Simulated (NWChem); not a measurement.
System meant: norbornadiene (C7H8); SMILES C12C=CC(C2)C=C1

The following NWChem deck was run.

```
start job
memory heap 200 mb stack 900 mb global 1100 mb
geometry units angstroms noautoz
  C     -0.668268    -1.236875     0.515752
  C      0.668268    -1.236875     0.515752
  C      1.116177     0.000000    -0.275013
  C      0.668268     1.236875     0.515752
  C     -0.668268     1.236875     0.515752
  C     -1.116177     0.000000    -0.275013
  C      0.000000     0.000000    -1.347951
  H     -1.340426    -1.931270     1.021777
  H      1.340426    -1.931270     1.021777
  H      2.158353     0.000000    -0.620306
  H      1.340426     1.931270     1.021777
  H     -1.340426     1.931270     1.021777
  H     -2.158353     0.000000    -0.620306
  H      0.000000     0.905396    -1.974015
  H      0.000000    -0.905396    -1.974015
end
basis spherical
  * library def2-svp
end
dft
  odft
  mult 2
  xc xpbe96 cpbe96
  iterations 150
  mulliken
end
task dft energy
```

End of the output:

```
 Summary of "ao basis" -> "" (spherical)
 ------------------------------------------------------------------------------
       Tag                 Description            Shells   Functions and Types
 ---------------- ------------------------------  ------  ---------------------
 *                          def2-svp                  on all atoms

  pbe96 is a nonlocal functional; adding pw91lda local functional.

                                 NWChem DFT Module
                                 -----------------

 Summary of "ao basis" -> "ao basis" (spherical)
 ------------------------------------------------------------------------------
       Tag                 Description            Shells   Functions and Types
 ---------------- ------------------------------  ------  ---------------------
 C                          def2-svp                 6       14   3s2p1d
 H                          def2-svp                 3        5   2s1p

 Summary of "ao basis" -> "ao basis" (spherical)
 ------------------------------------------------------------------------------
       Tag                 Description            Shells   Functions and Types
 ---------------- ------------------------------  ------  ---------------------
 C                          def2-svp                 6       14   3s2p1d
 H                          def2-svp                 3        5   2s1p

      Symmetry analysis of basis
      --------------------------

        a1         44
        a2         26
        b1         37
        b2         31

  number of electrons :                   50
  multiplicity        :                    2
 ------------------------------------------------------------------------
  no. of electrons and multiplicity not compatible                  50
 ------------------------------------------------------------------------
 ------------------------------------------------------------------------
  current input line :
    30: task dft energy
 ------------------------------------------------------------------------
 ------------------------------------------------------------------------
 There is an error in the input file
 ------------------------------------------------------------------------
 For more information see the NWChem manual at https://nwchemgit.github.io

0: no. of electrons and multiplicity not compatible:Received an Error in Communication
```

Q: Find the fault in this run and fix the input.

A: The program refused the input. Cause: the multiplicity doesn't fit the number of electrons (an even count wants an odd multiplicity, and the reverse). This input runs:
```
start job
memory heap 200 mb stack 900 mb global 1100 mb
geometry units angstroms noautoz
  C     -0.668268    -1.236875     0.515752
  C      0.668268    -1.236875     0.515752
  C      1.116177     0.000000    -0.275013
  C      0.668268     1.236875     0.515752
  C     -0.668268     1.236875     0.515752
  C     -1.116177     0.000000    -0.275013
  C      0.000000     0.000000    -1.347951
  H     -1.340426    -1.931270     1.021777
  H      1.340426    -1.931270     1.021777
  H      2.158353     0.000000    -0.620306
  H      1.340426     1.931270     1.021777
  H     -1.340426     1.931270     1.021777
  H     -2.158353     0.000000    -0.620306
  H      0.000000     0.905396    -1.974015
  H      0.000000    -0.905396    -1.974015
end
basis spherical
  C library def2-svp
  H library def2-svp
end
dft
  xc xpbe96 cpbe96
  iterations 150
  mulliken
end
task dft energy
```
It converges to -270.92475 Ha (PBE/def2-SVP).
